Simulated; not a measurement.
# ZrBr3: a trial structure relaxed, part 3 of 4

Where does this trial cell of ZrBr3 go when cell and atoms are let free?

DFT PBE, scalar-relativistic, plane waves, PAW. Earlier steps stand in the parts before.

## (5) Full relaxation

The end of the coarse run is made exact in the group found at a tolerance of 0.06 Å and reduced to its primitive cell.

Input file input.yaml:

```yaml
crystal:
  lattice:
    - [3.755942038, -3.7958499111, 0.0]
    - [3.755942038, 3.7958499111, 0.0]
    - [0.0, 0.0, 5.3547390989]
  atoms:
    - { symbol: Zr, position: [0.5, 0.5, 0.5], spin: 0.4 }
    - { symbol: Br, position: [0.0, 0.5, 0.5] }
    - { symbol: Br, position: [0.5, 0.0, 0.5] }
    - { symbol: Br, position: [0.5, 0.5, 0.0] }
basis:
  ecutwfc: 420
kpoints:
  mp_grid: { grid: [10, 10, 10] }
hamiltonian:
  xc: pbe
scf:
  occupations: { method: gaussian, width: 0.1 }
output:
  forces: true
  stress: true
  eigenvalues: true
  populations: true
magnetization:
  spin_polarized: true
relax:
  adjacent_minimum: "off"
  f_tol: 0.01
  max_steps: 80
  cell: { stress_tol: 0.05 }
```

Started as:

```sh
> dft run input.yaml --threads 1 --pin off --max-ram 2560MiB --backend cpu --events-out ev --progress --plain --runs-dir out
```

Output:

```text
Warning: RAYON_NUM_THREADS=1 ignored (pool sized by the plan → 1); use --threads N
Engine: dft, x86_64-unknown-linux-gnu
Pseudopotentials: kind: paw
Pseudopotential: Zr, paw, valence charge 12, recommended cutoff 420 eV (normal), Zr.paw
Pseudopotential: Br, paw, valence charge 7, recommended cutoff 420 eV (normal), Br.paw
Functional definition: PBE
  parameter kappa = 0.804
  parameter beta = 0.06672455060314922
  exchange = pbe_x(kappa = kappa, mu = beta*pi^2/3)
  correlation = pbe_c(beta = beta)
Crystal: 4 atoms, lattice volume = 152.685 Å³
Basis set: ecut = 420 eV, 2949 PW (Γ), exchange–correlation on 72×72×72 points (8 copies of the dense FFT grid, shifted against one another)
Bands: 21, of which v1, the nominal top of the filled ones, is band 17 counted from 1 (16 counted from 0)
Symmetry: 8 space group operations
Space group: Cmmm (ITA 65), of the structure as read, at distance tolerance 5.3e-5 Å
Magnetic group: BNS 65.481 (UNI 579), of the structure as read, at distance tolerance 5.3e-5 Å
k-points: 186 of 1000
Non-local potential: Zr, projectors of the file, l = 0: 3, l = 1: 2, l = 2: 2, l = 3: 2
Non-local potential: Br, projectors of the file, l = 0: 2, l = 1: 2, l = 2: 2
PAW form: soft (Blöchl's): semilocal exchange-correlation on the pseudo side does not see the compensation charge
PAW one-centre angular grid: Zr, 590 points (default); XC on 64 Gauss nodes
PAW one-centre angular grid: Br, 110 points (default); XC on 64 Gauss nodes
Initial density: superposition of atomic densities (chi_scale 0.1, normalization cell, long waves kept (reshape's long-wave potential 0.01 eV rms))
Starting moments: Σ|m| = 0.4 μB on 1 of 4 sites
Initial wavefunctions: pseudopotential atomic-orbital guess
Functional: x = pbe(κ = 0.804, μ = 0.2195149727645171), c = pbe(β = 0.06672455060314922)
SCF iter   1: F=—  HF=-12539.081385 eV  |F-HF|=—  |Δ(HF+E_count)|=         —  Δρ=1.79e-2 (↑1.75e-2 ↓1.79e-2)  dr2=4.78e0  dr2_m=2.23e-3  M=0.292 μB ∫|m|=0.330 μB  β_m=0.30  ethr=3.10e-3  ⟨swp⟩=6.6  Hψ=41901  notcnv=0
Mixer restart at iter 1: flushing history
preconditioner: auto → none  [metal: Δε(μ)=0.013 eV  Ē_g=7.535 eV  σ=0.100 eV  W_gap=0.08  n_scr=26 (ndim 8)  ℏωp=15.0 eV  f_vac=0.183  D(μ)=1.92/eV (n_scr^D=6)  sad-step TF]
SCF iter   2: F=—  HF=-12538.711646 eV  |F-HF|=—  |Δ(HF+E_count)|=   3.70e-1  Δρ=1.16e-2 (↑1.09e-2 ↓1.16e-2)  dr2=2.18e0  dr2_m=1.27e-3  M=0.294 μB ∫|m|=0.326 μB  β_m=0.57  ethr=3.10e-3  ⟨swp⟩=2.1  Hψ=12879  notcnv=0  defer=128
SCF iter   3: F=—  HF=-12538.092956 eV  |F-HF|=—  |Δ(HF+E_count)|=   6.19e-1  Δρ=1.76e-3 (↑1.76e-3 ↓1.35e-3)  dr2=1.92e-2  dr2_m=2.26e-4  M=0.293 μB ∫|m|=0.311 μB  β_m=0.63  ethr=3.10e-3  ⟨swp⟩=3.0  Hψ=17110  notcnv=0  defer=128
SCF iter   4: F=—  HF=-12538.157238 eV  |F-HF|=—  |Δ(HF+E_count)|=         —  Δρ=1.04e-3 (↑1.04e-3 ↓4.06e-4)  dr2=5.88e-3  dr2_m=3.22e-4  M=0.261 μB ∫|m|=0.275 μB  β_m=0.63  ethr=5.83e-5  ⟨swp⟩=2.4  Hψ=16891  notcnv=0  defer=122
Mixer restart at iter 4: flushing history
SCF iter   5: F=—  HF=-12538.165158 eV  |F-HF|=—  |Δ(HF+E_count)|=   7.92e-3  Δρ=5.71e-4 (↑3.16e-4 ↓5.71e-4)  dr2=1.59e-3  dr2_m=8.43e-5  M=0.253 μB ∫|m|=0.266 μB  β_m=0.55  ethr=1.78e-5  ⟨swp⟩=2.3  Hψ=14611  notcnv=0  defer=121
SCF iter   6: F=—  HF=-12538.164545 eV  |F-HF|=—  |Δ(HF+E_count)|=   6.12e-4  Δρ=2.90e-4 (↑2.90e-4 ↓1.63e-4)  dr2=1.56e-4  dr2_m=5.78e-5  M=0.250 μB ∫|m|=0.261 μB  β_m=0.68  ethr=4.82e-6  ⟨swp⟩=2.2  Hψ=13201  notcnv=0  defer=121
SCF iter   7: F=—  HF=-12538.165041 eV  |F-HF|=—  |Δ(HF+E_count)|=   4.96e-4  Δρ=1.04e-4 (↑1.04e-4 ↓9.17e-5)  dr2=2.79e-6  dr2_m=1.26e-5  M=0.243 μB ∫|m|=0.252 μB  β_m=0.84  ethr=4.73e-7  ⟨swp⟩=2.1  Hψ=12789  notcnv=0  defer=121
SCF iter   8: F=—  HF=-12538.165038 eV  |F-HF|=—  |Δ(HF+E_count)|=   3.23e-6  Δρ=3.98e-5 (↑2.84e-5 ↓3.98e-5)  dr2=1.97e-6  dr2_m=1.43e-6  M=0.236 μB ∫|m|=0.245 μB  β_m=0.81  ethr=8.45e-9  ⟨swp⟩=2.5  Hψ=15103  notcnv=0  defer=121
SCF iter   9: F=—  HF=-12538.165039 eV  |F-HF|=—  |Δ(HF+E_count)|=   1.15e-6  Δρ=7.69e-6 (↑7.69e-6 ↓7.40e-6)  dr2=2.54e-8  dr2_m=7.36e-8  M=0.233 μB ∫|m|=0.241 μB  β_m=0.86  ethr=5.96e-9  ⟨swp⟩=2.0  Hψ=14200  notcnv=0  defer=121
SCF iter  10: F=—  HF=-12538.165039 eV  |F-HF|=—  |Δ(HF+E_count)|=   1.20e-7  Δρ=1.55e-6 (↑1.55e-6 ↓1.51e-6)  dr2=2.47e-8  dr2_m=7.53e-10  M=0.232 μB ∫|m|=0.240 μB  β_m=0.71  ethr=7.71e-11  ⟨swp⟩=3.1  Hψ=16436  notcnv=0  defer=121
SCF iter  11: F=—  HF=-12538.165039 eV  |F-HF|=—  |Δ(HF+E_count)|=   6.94e-9  Δρ=5.91e-7 (↑5.30e-7 ↓5.91e-7)  dr2=1.15e-9  dr2_m=2.47e-10  M=0.232 μB ∫|m|=0.240 μB  β_m=0.73  ethr=7.48e-11  ⟨swp⟩=2.0  Hψ=11916  notcnv=0  defer=121
SCF iter  12: F=-12538.165039 eV  HF=-12538.165039 eV  |F-HF|=2.91e-11  |Δ(HF+E_count)|=  4.22e-10  Δρ=1.50e-7 (↑1.15e-7 ↓1.50e-7)  dr2=2.28e-11  dr2_m=1.88e-11  M=0.232 μB ∫|m|=0.240 μB  ethr=3.50e-12  ⟨swp⟩=3.4  Hψ=25401  notcnv=0
SCF 1 converged in 12 iterations: F = -12538.165039 eV  dr2 = 2.28e-11
relax step   1: F+E_penalty+E_count = -12538.16503898 eV  Δ(F+E_penalty+E_count) = +0.000e0 eV  max|allowed force component| = 4.102e-29 eV/Å  Δτ_max = 0.0000 Å  P = -0.247 GPa  Ω = 152.685 Å³  (12 SCF iters, dr2 threshold 1.00e-7 eV, accepted)
Crystal: 4 atoms, lattice volume = 151.338 Å³
Basis set: ecut = 420 eV, 2945 PW (Γ), exchange–correlation on 72×72×72 points (8 copies of the dense FFT grid, shifted against one another)
Initial density: handed on by an earlier stage of this run
Starting moments: Σ|m| = 0.4 μB on 1 of 4 sites; this step starts from the density that it was given
Initial wavefunctions: those handed on with the density
iter 1 solved again at ethr=2.04e-6 eV; its pass at ethr=3.10e-3 eV (dr2=6.72e-4 eV) is discarded
SCF iter   1: F=—  HF=-12538.166344 eV  |F-HF|=—  |Δ(HF+E_count)|=         —  Δρ=2.29e-4 (↑1.67e-4 ↓2.29e-4)  dr2=6.21e-4  dr2_m=4.14e-6  M=0.230 μB ∫|m|=0.238 μB  β_m=0.65  ethr=2.04e-6  ⟨swp⟩=3.0  Hψ=49411  notcnv=0
preconditioner: auto → none  [metal: Δε(μ)=0.013 eV  Ē_g=8.532 eV  σ=0.100 eV  W_gap=0.07  n_scr=18 (ndim 8)  ℏωp=15.1 eV  f_vac=0.220  D(μ)=2.22/eV (n_scr^D=6)]
SCF iter   2: F=—  HF=-12538.166499 eV  |F-HF|=—  |Δ(HF+E_count)|=   1.55e-4  Δρ=9.17e-5 (↑9.17e-5 ↓6.53e-5)  dr2=3.15e-5  dr2_m=2.04e-6  M=0.229 μB ∫|m|=0.236 μB  β_m=0.45  ethr=1.88e-6  ⟨swp⟩=2.4  Hψ=13323  notcnv=0
SCF iter   3: F=—  HF=-12538.166482 eV  |F-HF|=—  |Δ(HF+E_count)|=   1.71e-5  Δρ=3.77e-5 (↑3.31e-5 ↓3.77e-5)  dr2=3.37e-6  dr2_m=1.03e-6  M=0.229 μB ∫|m|=0.236 μB  β_m=0.52  ethr=9.53e-8  ⟨swp⟩=2.0  Hψ=13954  notcnv=0
SCF iter   4: F=—  HF=-12538.166489 eV  |F-HF|=—  |Δ(HF+E_count)|=   6.84e-6  Δρ=2.23e-5 (↑1.83e-5 ↓2.23e-5)  dr2=6.91e-7  dr2_m=4.45e-7  M=0.228 μB ∫|m|=0.235 μB  β_m=0.65  ethr=1.02e-8  ⟨swp⟩=2.0  Hψ=11339  notcnv=0
SCF iter   5: F=—  HF=-12538.166492 eV  |F-HF|=—  |Δ(HF+E_count)|=   2.77e-6  Δρ=1.09e-5 (↑9.91e-6 ↓1.09e-5)  dr2=1.94e-7  dr2_m=1.25e-7  M=0.227 μB ∫|m|=0.235 μB  β_m=0.65  ethr=2.09e-9  ⟨swp⟩=2.0  Hψ=13581  notcnv=0
iter 6 did not close the SCF: its close was put off for a magnetic moment that had not settled (scf_convergence_deferred on its scf_iter line)
SCF iter   6: F=-12538.166492 eV  HF=-12538.166492 eV  |F-HF|=2.06e-8  |Δ(HF+E_count)|=   2.42e-7  Δρ=3.74e-6 (↑2.80e-6 ↓3.74e-6)  dr2=7.23e-9  dr2_m=1.41e-8  M=0.227 μB ∫|m|=0.234 μB  β_m=0.82  ethr=5.87e-10  ⟨swp⟩=3.0  Hψ=30765  notcnv=0
iter 7 did not close the SCF: its close was put off for a magnetic moment that had not settled (scf_convergence_deferred on its scf_iter line)
SCF iter   7: F=-12538.166492 eV  HF=-12538.166492 eV  |F-HF|=4.73e-8  |Δ(HF+E_count)|=   9.58e-8  Δρ=2.63e-6 (↑2.63e-6 ↓1.52e-6)  dr2=5.74e-8  dr2_m=1.32e-9  M=0.226 μB ∫|m|=0.234 μB  β_m=0.81  ethr=2.19e-11  ⟨swp⟩=1.4  Hψ=24767  notcnv=0
iter 8 did not close the SCF: its close was put off for a magnetic moment that had not settled (scf_convergence_deferred on its scf_iter line)
SCF iter   8: F=-12538.166492 eV  HF=-12538.166492 eV  |F-HF|=6.39e-9  |Δ(HF+E_count)|=   5.32e-9  Δρ=9.42e-7 (↑9.42e-7 ↓5.23e-7)  dr2=7.67e-9  dr2_m=1.69e-10  M=0.226 μB ∫|m|=0.233 μB  β_m=0.91  ethr=2.19e-11  ⟨swp⟩=1.0  Hψ=23268  notcnv=0
SCF iter   9: F=-12538.166492 eV  HF=-12538.166492 eV  |F-HF|=0.00e0  |Δ(HF+E_count)|=   1.09e-9  Δρ=9.91e-8 (↑7.24e-8 ↓9.91e-8)  dr2=1.74e-11  dr2_m=7.89e-12  M=0.226 μB ∫|m|=0.233 μB  ethr=2.19e-11  ⟨swp⟩=1.0  Hψ=22304  notcnv=0
SCF 2 converged in 9 iterations: F = -12538.166492 eV  dr2 = 1.74e-11
relax step   2: F+E_penalty+E_count = -12538.16649207 eV  Δ(F+E_penalty+E_count) = -1.453e-3 eV  max|allowed force component| = 2.012e-29 eV/Å  Δτ_max = 0.0000 Å  P = +0.089 GPa  Ω = 151.338 Å³  energy of the carried Pulay correction = +8.988e-5 eV  (9 SCF iters, dr2 threshold 3.94e-7 eV, accepted)
Crystal: 4 atoms, lattice volume = 151.648 Å³
iter 1 solved again at ethr=1.38e-7 eV; its pass at ethr=3.10e-3 eV (dr2=4.56e-5 eV) is discarded
SCF iter   1: F=—  HF=-12538.166633 eV  |F-HF|=—  |Δ(HF+E_count)|=         —  Δρ=5.29e-5 (↑3.86e-5 ↓5.29e-5)  dr2=3.13e-5  dr2_m=2.33e-7  M=0.227 μB ∫|m|=0.234 μB  β_m=0.65  ethr=1.38e-7  ⟨swp⟩=3.0  Hψ=49780  notcnv=0
preconditioner: auto → none  [metal: Δε(μ)=0.013 eV  Ē_g=8.514 eV  σ=0.100 eV  W_gap=0.07  n_scr=18 (ndim 8)  ℏωp=15.1 eV  f_vac=0.222  D(μ)=2.26/eV (n_scr^D=6)]
SCF iter   2: F=—  HF=-12538.166643 eV  |F-HF|=—  |Δ(HF+E_count)|=   9.67e-6  Δρ=2.12e-5 (↑2.12e-5 ↓1.54e-5)  dr2=1.42e-6  dr2_m=1.11e-7  M=0.227 μB ∫|m|=0.234 μB  β_m=0.46  ethr=9.50e-8  ⟨swp⟩=2.3  Hψ=13345  notcnv=0
SCF iter   3: F=—  HF=-12538.166642 eV  |F-HF|=—  |Δ(HF+E_count)|=   7.40e-7  Δρ=9.46e-6 (↑8.32e-6 ↓9.46e-6)  dr2=1.82e-7  dr2_m=5.67e-8  M=0.227 μB ∫|m|=0.234 μB  β_m=0.54  ethr=4.31e-9  ⟨swp⟩=2.0  Hψ=13454  notcnv=0
SCF iter   4: F=—  HF=-12538.166643 eV  |F-HF|=—  |Δ(HF+E_count)|=   4.46e-7  Δρ=5.14e-6 (↑4.42e-6 ↓5.14e-6)  dr2=3.19e-8  dr2_m=2.30e-8  M=0.227 μB ∫|m|=0.234 μB  β_m=0.73  ethr=5.53e-10  ⟨swp⟩=2.3  Hψ=12318  notcnv=0
iter 5 did not close the SCF: its close was put off for a magnetic moment that had not settled (scf_convergence_deferred on its scf_iter line)
SCF iter   5: F=-12538.166643 eV  HF=-12538.166643 eV  |F-HF|=8.68e-9  |Δ(HF+E_count)|=   1.46e-7  Δρ=1.94e-6 (↑1.12e-6 ↓1.94e-6)  dr2=1.41e-8  dr2_m=2.06e-9  M=0.227 μB ∫|m|=0.235 μB  β_m=0.77  ethr=9.68e-11  ⟨swp⟩=2.8  Hψ=31181  notcnv=0
iter 6 did not close the SCF: its close was put off for a magnetic moment that had not settled (scf_convergence_deferred on its scf_iter line)
SCF iter   6: F=-12538.166643 eV  HF=-12538.166643 eV  |F-HF|=9.50e-10  |Δ(HF+E_count)|=   4.32e-9  Δρ=7.58e-7 (↑7.58e-7 ↓7.05e-7)  dr2=2.12e-9  dr2_m=5.30e-10  M=0.227 μB ∫|m|=0.235 μB  β_m=0.77  ethr=4.27e-11  ⟨swp⟩=1.9  Hψ=27291  notcnv=0
iter 7 did not close the SCF: its close was put off for a magnetic moment that had not settled (scf_convergence_deferred on its scf_iter line)
SCF iter   7: F=-12538.166643 eV  HF=-12538.166643 eV  |F-HF|=1.74e-9  |Δ(HF+E_count)|=   2.70e-9  Δρ=5.61e-7 (↑5.61e-7 ↓3.09e-7)  dr2=2.21e-9  dr2_m=8.20e-11  M=0.227 μB ∫|m|=0.235 μB  β_m=0.73  ethr=6.42e-12  ⟨swp⟩=1.2  Hψ=23399  notcnv=0
SCF iter   8: F=-12538.166643 eV  HF=-12538.166643 eV  |F-HF|=2.84e-10  |Δ(HF+E_count)|=  5.46e-12  Δρ=2.06e-7 (↑2.06e-7 ↓1.11e-7)  dr2=3.52e-10  dr2_m=7.66e-12  M=0.228 μB ∫|m|=0.235 μB  ethr=6.42e-12  ⟨swp⟩=1.2  Hψ=22835  notcnv=0
the search or the solves at the SCF's close seem to have found levels that the self-consistency loop had missed (the run counts 1). By its estimate they hold under 1e-12 electrons; where the run keeps them, the occupations were computed again with them
SCF 3 converged in 8 iterations: F = -12538.166643 eV  dr2 = 3.52e-10
relax step   3: F+E_penalty+E_count = -12538.16664290 eV  Δ(F+E_penalty+E_count) = -1.508e-4 eV  max|allowed force component| = 4.102e-29 eV/Å  Δτ_max = 0.0000 Å  P = +0.010 GPa  Ω = 151.648 Å³  energy of the carried Pulay correction = +6.908e-5 eV  (8 SCF iters, dr2 threshold 4.64e-8 eV, accepted)
Initial wavefunctions: pseudopotential atomic-orbital guess (no wavefunctions were taken with the density)
iter 1 solved again at ethr=1.10e-7 eV; its pass at ethr=3.10e-3 eV (dr2=3.64e-5 eV) is discarded
SCF iter   1: F=—  HF=-12538.166572 eV  |F-HF|=—  |Δ(HF+E_count)|=         —  Δρ=2.88e-6 (↑2.82e-6 ↓2.88e-6)  dr2=5.82e-9  dr2_m=3.85e-11  M=0.228 μB ∫|m|=0.235 μB  β_m=0.65  ethr=1.10e-7  ⟨swp⟩=4.0  Hψ=71561  notcnv=0
eigensolver tolerance schedule: the retry pair's looser diagonalisation over-reported the residual by 6248.16 of it (diagonalisation noise at 0.29 of the residual, at the tolerance the schedule requests for it); recorded, not acted on — ethr = c·dr2/N_el stays at c = 1.0e-1
preconditioner: auto → none  [metal: Δε(μ)=0.013 eV  Ē_g=8.515 eV  σ=0.100 eV  W_gap=0.07  n_scr=18 (ndim 8)  ℏωp=15.1 eV  f_vac=0.222  D(μ)=2.25/eV (n_scr^D=6)]
SCF iter   2: F=—  HF=-12538.166573 eV  |F-HF|=—  |Δ(HF+E_count)|=   4.46e-7  Δρ=1.07e-6 (↑1.06e-6 ↓1.07e-6)  dr2=1.56e-9  dr2_m=1.04e-11  M=0.228 μB ∫|m|=0.235 μB  β_m=0.57  ethr=1.76e-11  ⟨swp⟩=3.4  Hψ=18771  notcnv=0
SCF iter   3: F=—  HF=-12538.166573 eV  |F-HF|=—  |Δ(HF+E_count)|=   3.46e-8  Δρ=4.74e-7 (↑4.58e-7 ↓4.74e-7)  dr2=1.64e-10  dr2_m=3.20e-12  M=0.228 μB ∫|m|=0.235 μB  β_m=0.62  ethr=4.72e-12  ⟨swp⟩=2.6  Hψ=14536  notcnv=0
SCF iter   4: F=-12538.166573 eV  HF=-12538.166573 eV  |F-HF|=3.64e-11  |Δ(HF+E_count)|=   6.42e-9  Δρ=5.42e-8 (↑5.11e-8 ↓5.42e-8)  dr2=2.92e-12  dr2_m=7.18e-13  M=0.228 μB ∫|m|=0.235 μB  ethr=1.00e-12  ⟨swp⟩=3.8  Hψ=36608  notcnv=0
SCF 4 converged in 4 iterations: F = -12538.166573 eV  dr2 = 2.92e-12
relax step   4: F+E_penalty+E_count = -12538.16657282 eV  Δ(F+E_penalty+E_count) = +7.008e-5 eV  max|allowed force component| = 3.787e-29 eV/Å  Δτ_max = 0.0000 Å  P = +0.011 GPa  Ω = 151.648 Å³  stress off target by 2.61e-2 GPa  SCF on the basis re-selected at this cell (its energy is not comparable with the rows above)  (4 SCF iters)
basis re-selected at this cell: Δ(F+E_penalty+E_count) = +7.008e-5 eV, ΔP = +0.000 GPa vs the last step (what re-selecting the basis moved, of the pressure what is left beyond the Pulay correction that the steps carried, after the strain that the cell walked since its last selection, with what the two solves' SCF thresholds leave and, on support functions, any second-order correction that the steps lacked; it is no measure of the basis error at this ecutwfc). This SCF's stress stands 2.61e-2 GPa from its target on what of the cell is left free (relax.cell.stress_tol is 5.00e-2 GPa) and its largest allowed force component is 3.79e-29 eV/Å (relax.f_tol is 1.00e-2 eV/Å): within both
SCF converged after 4 iterations
Magnetization: 0.2275 μB (16.6138 up, 16.3862 down)
Absolute magnetization: 0.2349 μB (∫|ρ↑−ρ↓|, with the PAW one-centre terms)
Spin contamination: 0.0004 ħ² per cell (⟨S²⟩ above its minimum at these occupations)
Per-site moments (μB) at R_I (Å): [(0.1322555741920783, 1.0998486097592923), (0.0001670828045482711, 1.0998758532690358), (0.00016708280454829234, 1.0998758532690358), (0.00016802426533801443, 1.0998486097592923)]
Free energy (F): -12538.166573 eV
Harris-Foulkes:  -12538.166573 eV  (|F-HF|=3.64e-11)
Internal energy: -12538.155305 eV  (E = F + TS)
E sigma→0 (E₀):  -12538.160939 eV
Entropy (-TS):   -0.011268 eV (-2.817 meV/atom)
Fermi energy:    4.085329 eV
--- Per-component energies (eV) ---
  E_band       = -316.330217
  E_kinetic    = 732.129122
  E_local      = -2279.238002  (includes V_loc(G=0)·N_el)
  E_nonlocal   = 290.477965
  E_hartree    = 777.757064
  E_xc         = -954.366621
  E_vxc        = -500.510731  (∫ρ·V_xc dr)
  E_paw        = -9693.670043  (= ΣΔE_a)
  E_vpaw       = -114.702743  (= ΣTr[D̂ρ^β])
  E_aug_tail   = 0.000024  (compensation charges beyond the density's cutoff)
  E_ewald      = -1411.244812
  E_smearing   = -0.011268  (= −TS)
  E_closure    = 0.000000  (closes the sum)
  Σ components = -12538.166573   (vs F -12538.166573, Δ=0.00e0)
--- Forces (eV/Å), atoms counted from 1 ---
  atom   1  Zr    -0.00000000     0.00000000     0.00000000
  atom   2  Br    -0.00000000    -0.00000000     0.00000000
  atom   3  Br     0.00000000     0.00000000     0.00000000
  atom   4  Br     0.00000000     0.00000000     0.00000000
  max |Σ_I F_I| component: 5.05e-29 eV/Å
--- Stress (GPa, compression-positive) ---
        0.026147       0.000000       0.000000
        0.000000      -0.006405      -0.000000
        0.000000      -0.000000       0.011886
  P = ⅓ Tr σ = 0.0105 GPa (0.105 kbar)
--- Band table (eV; the first three rows and the last of 372) ---
  k-point 0 ↑: bands = ["-46.6896", "-24.7429", "-24.7428", "-24.7428", "-12.4674", "-11.9735", "-11.9734", "-1.1618", "-1.1596", "-1.1573", "0.6428", "0.6458", "0.6486", "0.8382", "0.8408", "0.8433", "3.3881", "3.3886", "3.3891", "4.7362", "4.7363"]
  k-point 1 ↑: bands = ["-46.6896", "-24.7442", "-24.7428", "-24.7428", "-12.4507", "-11.9730", "-11.9680", "-1.2523", "-1.1461", "-1.1416", "0.5822", "0.5857", "0.6316", "0.6798", "0.8034", "0.8109", "3.3912", "3.5351", "3.5360", "4.7367", "4.9532"]
  k-point 2 ↑: bands = ["-46.6896", "-24.7478", "-24.7427", "-24.7427", "-12.4080", "-11.9720", "-11.9516", "-1.5091", "-1.1003", "-1.0957", "0.3719", "0.3870", "0.3883", "0.5951", "0.7743", "0.7840", "3.3979", "3.9002", "3.9010", "4.7380", "5.3228"]
  k-point 185 ↓: bands = ["-46.5872", "-24.6352", "-24.6351", "-24.6349", "-11.8776", "-11.8767", "-11.8755", "-2.9287", "-1.7922", "-1.7920", "-1.1256", "-1.1240", "-1.1227", "1.4241", "1.4241", "1.4241", "5.6662", "5.6663", "5.6666", "7.9655", "8.8193"]
--- Relaxed structure (3 steps of the walk, 3 accepted, 1 SCFs on fresh bases) ---
  F+E_penalty+E_count = -12538.16657282 eV   max|allowed force component| = 3.787e-29 eV/Å   (the final SCF, on the basis selected at the relaxed cell)
  cell:  # Å, volume = 151.6484 Å³
    - [3.7679701865779687, -3.7736487597566097, 1.9435684629371445e-19]
    - [3.7679701865779687, 3.7736487597566097, 1.9435684629371228e-19]
    - [2.770889948402983e-19, -1.5436069068145474e-33, 5.332599320045054]
  atoms:
    - { symbol: Zr, position: [0.49999999999999994, 0.49999999999999994, 0.5] }
    - { symbol: Br, position: [-1.8384500216278862e-20, 0.49999999999999994, 0.5] }
    - { symbol: Br, position: [0.49999999999999994, -1.8384500216278657e-20, 0.5] }
    - { symbol: Br, position: [0.49999999999999994, 0.49999999999999994, 0.0] }
--- Löwdin populations: 4 sites ---
  site symbol       q [e]    m [muB]
     0     Zr     11.4512     0.2279
     1     Br      7.1435    -0.0024
     2     Br      7.1435    -0.0024
     3     Br      7.1435    -0.0024
  spilling = 0.003584 (of n_electrons = 33.000000)
```

Wall time 13 min (1 thread of Intel Xeon at 2.50GHz (Skylake/Cascade Lake), shared host); peak memory 1.1 GiB.

Relaxation path:

| step | energy from step 1 (eV/cell) | largest force component (eV/Å) | pressure (GPa) | volume (Å³) |
| --- | --- | --- | --- | --- |
| 1 | 0.0000 | 0.0000 | -0.25 | 152.68 |
| 2 | -0.0015 | 0.0000 | 0.09 | 151.34 |
| 3 | -0.0016 | 0.0000 | 0.01 | 151.65 |
| 4 | -0.0015 | 0.0000 | 0.01 | 151.65 |

Step 1 is the start. Step 4 repeats the geometry before it on a plane-wave basis chosen anew for that cell, so its energy need not be comparable with the rows above.

Lengths and angles in the start's conventional setting:

|  | before | after | change |
| --- | --- | --- | --- |
| a (Å) | 7.512 | 7.536 | +0.3 % |
| b (Å) | 7.592 | 7.547 | -0.6 % |
| c (Å) | 5.355 | 5.333 | -0.4 % |
| volume (Å³/atom) | 38.17 | 37.91 | -0.7 % |
| shortest distance (Å) | 2.670 | 2.666 | -0.1 % |
| space group (0.01 Å) | Cmmm | Cmmm | same |

The run keeps the 8 symmetry operations of the start, so it could not have lowered the symmetry.

Per atom:

| atom | moment in the atom's sphere (μB) | Löwdin electrons |
| --- | --- | --- |
| Zr1 | 0.13 | 11.45 |
| Br2 | 0.00 | 7.14 |
| Br3 | 0.00 | 7.14 |
| Br4 | 0.00 | 7.14 |

(Part 3 of 4 ends here.)
